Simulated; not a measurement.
# YB6: the cost of one run

Method: reference: DFT r2SCAN, plane waves, PAW, scalar-relativistic, no spin polarisation.

The COD entry's cell or inner coordinates are ideal or old and differ from later refinements, so a difference from it is no clean test against experiment.

### Step 1. Starting point

The structure is cubic, space group Pm-3m (No. 221). Conventional cell: a = 4.129 Å, b = 4.129 Å, c = 4.129 Å, α = 90.00°, β = 90.00°, γ = 90.00°. Y (site symmetry m-3m) has 24 B at 3.04 Å as nearest neighbours. Around B (site symmetry 4mm) lie 5 B at 1.71 Å.

Coordinates:

```
CELL_PARAMETERS angstrom
4.12946 0.00000 0.00000
0.00000 4.12946 0.00000
0.00000 0.00000 4.12946
ATOMIC_POSITIONS crystal
Y 0.00000 0.00000 0.00000
B 0.20700 0.50000 0.50000
B 0.50000 0.20700 0.50000
B 0.79300 0.50000 0.50000
B 0.50000 0.79300 0.50000
B 0.50000 0.50000 0.20700
B 0.50000 0.50000 0.79300
```

### Step 2. Reference

Input file input.yaml:

```yaml
crystal:
  lattice:
    - [4.12945653, 0.0, 0.0]
    - [0.0, 4.12945653, 0.0]
    - [0.0, 0.0, 4.12945653]
  atoms:
    - { symbol: "Y", position: [0.0, 0.0, 0.0] }
    - { symbol: B, position: [0.207, 0.5, 0.5] }
    - { symbol: B, position: [0.5, 0.207, 0.5] }
    - { symbol: B, position: [0.793, 0.5, 0.5] }
    - { symbol: B, position: [0.5, 0.793, 0.5] }
    - { symbol: B, position: [0.5, 0.5, 0.207] }
    - { symbol: B, position: [0.5, 0.5, 0.793] }
  symmetry: { tolerance: 0.0003 }
kpoints:
  mp_grid: { grid: [4, 4, 4], shift: [0, 0, 0] }
magnetization:
  spin_polarized: false
scf:
  occupations: { method: tetrahedron }
hamiltonian:
  pseudopotentials: { kind: paw }
  xc: r2scan
basis:
  ecutwfc: 500
output:
  forces: true
  stress: true
  eigenvalues: true
relax:
  max_steps: 40
  cell: {}
```

Run with:

```bash
$ dft run input.yaml --threads 1 --pin off --max-ram 2560MiB --backend cpu --events-out ev --progress --plain --runs-dir out
```

Q: Estimate wall time and peak memory on 1 thread of Arm Neoverse V2, shared host.

About 14 s, with a peak of 0.53 GiB.
